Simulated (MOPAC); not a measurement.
# PM6-D3 run of GeH2O2F2 (SMILES [OH][Ge]([OH])([F])[F])

What is the adiabatic ionisation energy of GeH2O2F2 at PM6-D3? 

The calculation is run with MOPAC 23.2.5.

6 further runs of the same task are left out: 1 that didn't finish, 5 set aside as unsound or not needed.

### Step 1. The molecule

GeH2O2F2: 7 atoms, total charge 0, spin state singlet. As SMILES, `[OH][Ge]([OH])([F])[F]`. All atoms were displaced at random from a relaxed shape. The run starts from this shape.

Bond lengths: O1–Ge2 1.728 Å, Ge2–O3 1.753 Å, Ge2–F4 1.724 Å, Ge2–F5 1.720 Å, O1–H6 0.954 Å, O3–H7 0.961 Å. Angles: O1–Ge2–O3 109.2°, O1–Ge2–F4 113.3°, O1–Ge2–F5 110.3°, O3–Ge2–F4 108.2°, O3–Ge2–F5 111.8°, F4–Ge2–F5 103.9°, Ge2–O1–H6 112.3°, Ge2–O3–H7 113.3°.

### Step 2. A geometry optimisation at PM6-D3

Contents of run.mop:

```
PM6-D3 CYCLES=300 PRECISE BONDS DISP GNORM=0.02 AUX(PRECISION=6) T=10M THREADS=1
F2GeH2O2
[OH][Ge]([OH])([F])[F]
O     -1.218827 +1     0.555093 +1     0.959264 +1
Ge    -0.026391 +1    -0.007314 +1    -0.157506 +1
O      1.393837 +1    -0.529036 +1     0.728322 +1
F     -0.569307 +1    -1.323973 +1    -1.129474 +1
F      0.350305 +1     1.222328 +1    -1.299645 +1
H     -1.777193 +1     1.230266 +1     0.582989 +1
H      1.888195 +1    -1.220049 +1     0.280267 +1
```

Run with:

```
$ mopac run.mop
```

run.out:

```text
MOPAC v23.2.5
PM6-D3 CALCULATION RESULTS
[...]
 *  GNORM      - EXIT WHEN GRADIENT NORM DROPS BELOW 0.020
[...]
           Empirical Formula: H2 O2 Ge F2  =     7 atoms
      MOLECULAR POINT GROUP   :   C1
[...]
 CYCLE:     1 TIME:   0.008 TIME LEFT: 10.00M  GRAD.:    45.455 HEAT: -249.6211
[...]
 CYCLE:    47 TIME:   0.000 TIME LEFT: 10.00M  GRAD.:     0.007 HEAT: -253.7743
[...]
     SCF FIELD WAS ACHIEVED
[...]
                              SUM =       -253.77433 KCAL/MOL = FINAL HEAT OF FORMATION
          TOTAL ENERGY            =      -1635.89927 EV
          ELECTRONIC ENERGY       =      -3846.22424 EV
          CORE-CORE REPULSION     =       2210.32498 EV
          COSMO AREA              =        106.52 SQUARE ANGSTROMS
          COSMO VOLUME            =         92.44 CUBIC ANGSTROMS
          GRADIENT NORM           =          0.00704          =       0.00266 PER ATOM
          IONIZATION POTENTIAL    =         12.709364 EV
          HOMO LUMO ENERGIES (EV) =        -12.709 -1.025
          NO. OF FILLED LEVELS    =         16
          MOLECULAR WEIGHT        =        144.6014         POINT GROUP:  C2
[...]
                             CARTESIAN COORDINATES
   1    O       -1.262345071     0.540218726     0.840153941
   2   Ge       -0.019041981    -0.016022233    -0.213965165
   3    O        1.410602722    -0.515723035     0.606278695
   4    F       -0.530150571    -1.396304242    -1.041506611
   5    F        0.311082258     1.309314800    -1.206804447
   6    H       -1.611004644     1.416300175     0.884753631
   7    H        1.766514145    -1.389588549     0.633456162
           Empirical Formula: H2 O2 Ge F2  =     7 atoms
      MOLECULAR POINT GROUP   :   C2
[...]
              NET ATOMIC CHARGES AND DIPOLE CONTRIBUTIONS
  ATOM NO.   TYPE          CHARGE      No. of ELECS.   s-Pop       p-Pop
    1          O          -0.746131        6.7461     1.71328     5.03285
    2         Ge           1.723973        2.2760     0.92735     1.34868
    3          O          -0.746135        6.7461     1.71328     5.03286
    4          F          -0.476688        7.4767     1.96121     5.51548
    5          F          -0.476693        7.4767     1.96121     5.51548
    6          H           0.360839        0.6392     0.63916
    7          H           0.360836        0.6392     0.63916
 DIPOLE           X         Y         Z       TOTAL
 POINT-CHG.     0.082     0.025     0.824     0.828
 HYBRID        -0.002    -0.001    -0.022     0.022
 SUM            0.080     0.024     0.802     0.806
[...]
 * JOB ENDED NORMALLY *
[...]
```

Wall time 0.12 s (1 thread of Arm Neoverse V1, shared host).

Step by step:

```
step  energy from the first frame kept (eV)  largest force (eV/Å)
   0                                 0.0000                0.9308
   2                                -0.1082                0.9085
   4                                -0.1609                0.1680
   6                                -0.1669                0.2133
   8                                -0.1680                0.0406
  10                                -0.1691                0.0600
  12                                -0.1706                0.0832
  14                                -0.1721                0.0524
  16                                -0.1733                0.1703
  18                                -0.1748                0.0528
  20                                -0.1769                0.0951
  22                                -0.1796                0.0419
  24                                -0.1797                0.0138
  26                                -0.1799                0.0313
  28                                -0.1800                0.0094
  30                                -0.1800                0.0057
  32                                -0.1800                0.0106
  34                                -0.1801                0.0051
  36                                -0.1801                0.0020
  38                                -0.1801                0.0027
  40                                -0.1801                0.0046
  42                                -0.1801                0.0022
  44                                -0.1801                0.0014
  46                                -0.1801                0.0002
```

After the run. Bond lengths: O1–Ge2 1.722 Å, Ge2–O3 1.722 Å, Ge2–F4 1.689 Å, Ge2–F5 1.689 Å, O1–H6 0.944 Å, O3–H7 0.944 Å. Angles: O1–Ge2–O3 113.7°, O1–Ge2–F4 110.2°, O1–Ge2–F5 104.3°, O3–Ge2–F4 104.3°, O3–Ge2–F5 110.2°, F4–Ge2–F5 114.4°, Ge2–O1–H6 126.5°, Ge2–O3–H7 126.5°.

### Step 3. The doublet cation: a geometry optimisation at PM6-D3

Contents of mol.mop:

```
PM6-D3 DOUBLET CYCLES=300 GNORM=0.05 DISP CHARGE=1 UHF AUX(PRECISION=6) T=10M THREADS=1
F2GeH2O2 charge 1

O -1.262345 1 0.540219 1 0.840154 1
Ge -0.019042 1 -0.016022 1 -0.213965 1
O 1.410603 1 -0.515723 1 0.606279 1
F -0.530151 1 -1.396304 1 -1.041507 1
F 0.311082 1 1.309315 1 -1.206804 1
H -1.611005 1 1.416300 1 0.884754 1
H 1.766514 1 -1.389589 1 0.633456 1
```

Run with:

```
$ mopac mol.mop
```

mol.out:

```text
MOPAC v23.2.5
PM6-D3 CALCULATION RESULTS
[...]
 *  GNORM      - EXIT WHEN GRADIENT NORM DROPS BELOW 0.050
[...]
           Empirical Formula: H2 O2 Ge F2  =     7 atoms
      MOLECULAR POINT GROUP   :   C2
[...]
 CYCLE:     1 TIME:   0.023 TIME LEFT: 10.00M  GRAD.:   106.061 HEAT:  30.91006
[...]
 CYCLE:   118 TIME:   0.008 TIME LEFT:  9.99M  GRAD.:     0.045 HEAT: 0.4629667
[...]
     SCF FIELD WAS ACHIEVED
[...]
                              SUM =          0.46297 KCAL/MOL = FINAL HEAT OF FORMATION
          TOTAL ENERGY            =      -1624.87489 EV
          ELECTRONIC ENERGY       =      -3819.65930 EV
          CORE-CORE REPULSION     =       2194.78441 EV
          COSMO AREA              =        108.58 SQUARE ANGSTROMS
          COSMO VOLUME            =         95.07 CUBIC ANGSTROMS
          GRADIENT NORM           =          0.04475          =       0.01691 PER ATOM
          IONIZATION POTENTIAL    =         18.222005 EV
          ALPHA SOMO LUMO (EV)    =        -18.242 -6.973
          BETA  SOMO LUMO (EV)    =        -18.222 -9.206
          NO. OF ALPHA ELECTRONS  =         16
          NO. OF BETA  ELECTRONS  =         15
          MOLECULAR WEIGHT        =        144.6014         POINT GROUP:  C1
[...]
                             CARTESIAN COORDINATES
   1    O       -1.200448054     0.549324887     0.927826394
   2   Ge        0.091759450    -0.087712431    -0.474063144
   3    O        1.086024590    -0.317271325     0.875548301
   4    F       -0.719632349    -1.404845315    -1.058020798
   5    F        0.283439685     1.309741297    -1.337097817
   6    H       -0.758356363     0.492949825     1.870618494
   7    H        1.962790921    -0.649558980     1.070166083
           Empirical Formula: H2 O2 Ge F2  =     7 atoms
      MOLECULAR POINT GROUP   :   C1
[...]
              NET ATOMIC CHARGES AND DIPOLE CONTRIBUTIONS
  ATOM NO.   TYPE          CHARGE      No. of ELECS.   s-Pop       p-Pop
    1          O          -0.033052        6.0331     1.89290     4.14015
    2         Ge           1.749959        2.2500     0.97103     1.27901
    3          O          -0.785706        6.7857     1.69234     5.09336
    4          F          -0.349601        7.3496     1.96114     5.38846
    5          F          -0.348591        7.3486     1.96117     5.38742
    6          H           0.356347        0.6437     0.64365
    7          H           0.410645        0.5894     0.58936
 DIPOLE           X         Y         Z       TOTAL
 POINT-CHG.     0.245     0.255     3.489     3.507
 HYBRID         0.501    -0.176     0.168     0.557
 SUM            0.746     0.079     3.657     3.733
[...]
                    (S**2)  =    0.772036
[...]
 * JOB ENDED NORMALLY *
[...]
```

It took 0.34 s on 1 thread of Arm Neoverse V1, shared host.

The path in brief:

```
step  energy from the first frame kept (eV)  largest force (eV/Å)
   0                                 0.0000                3.2322
   5                                -1.1814                0.3258
  10                                -1.2558                0.1448
  15                                -1.2635                0.0421
  20                                -1.2647                0.0343
  25                                -1.2652                0.0089
  30                                -1.2654                0.0057
  35                                -1.2654                0.0058
  40                                -1.2655                0.0085
  45                                -1.2657                0.0120
  50                                -1.2670                0.1750
  55                                -1.2687                0.0421
  60                                -1.2718                0.1290
  65                                -1.2746                0.0640
  70                                -1.2861                0.1093
  75                                -1.2942                0.1863
  80                                -1.3067                0.0624
  85                                -1.3177                0.2224
  90                                -1.3196                0.0254
  95                                -1.3202                0.0146
 100                                -1.3202                0.0043
 105                                -1.3203                0.0034
 110                                -1.3203                0.0092
 115                                -1.3203                0.0052
 117                                -1.3203                0.0013
```

After the run. Bond lengths: O1–Ge2 2.010 Å, Ge2–O3 1.692 Å, Ge2–F4 1.654 Å, Ge2–F5 1.654 Å, O1–H6 1.043 Å, O3–H7 0.958 Å. Angles: O1–Ge2–O3 82.2°, O1–Ge2–F4 100.6°, O1–Ge2–F5 99.8°, O3–Ge2–F4 117.5°, O3–Ge2–F5 117.6°, F4–Ge2–F5 123.1°, Ge2–O1–H6 109.9°, Ge2–O3–H7 138.4°.

### Step 4. What came out

At PM6-D3:

| quantity | value |
| --- | --- |
| run 1, PM6-D3: total energy at the end | -60.11819 Eh |
| run 1, PM6-D3: dipole moment | 0.81 D |
| run 1, PM6-D3: HOMO energy | -12.71 eV |
| run 1, PM6-D3: LUMO energy | -1.02 eV |
| run 1, PM6-D3: HOMO–LUMO gap | 11.68 eV |
| run 1, PM6-D3: dispersion energy | -4.08 kJ/mol |
| run 1, PM6-D3: heat of formation | -253.8 kcal/mol |
| doublet cation: total energy at the end | -59.71305 Eh |
| doublet cation: HOMO energy (over α and β) | -18.22 eV |
| doublet cation: LUMO energy (over α and β) | -9.21 eV |
| doublet cation: dispersion energy | -3.92 kJ/mol |
| doublet cation: heat of formation | 0.5 kcal/mol |
| doublet cation: ⟨S²⟩ | 0.772 |
| adiabatic ionisation energy (to the doublet cation, no zero-point term) | 11.025 eV |

What this shows: The adiabatic ionisation energy (to the doublet cation, no zero-point term) is 11.02 eV (254 kcal/mol). The optimisation (run 1, PM6-D3) took 46 steps and changed the energy by -0.180 eV. The optimisation (doublet cation) took 117 steps and changed the energy by -1.320 eV.
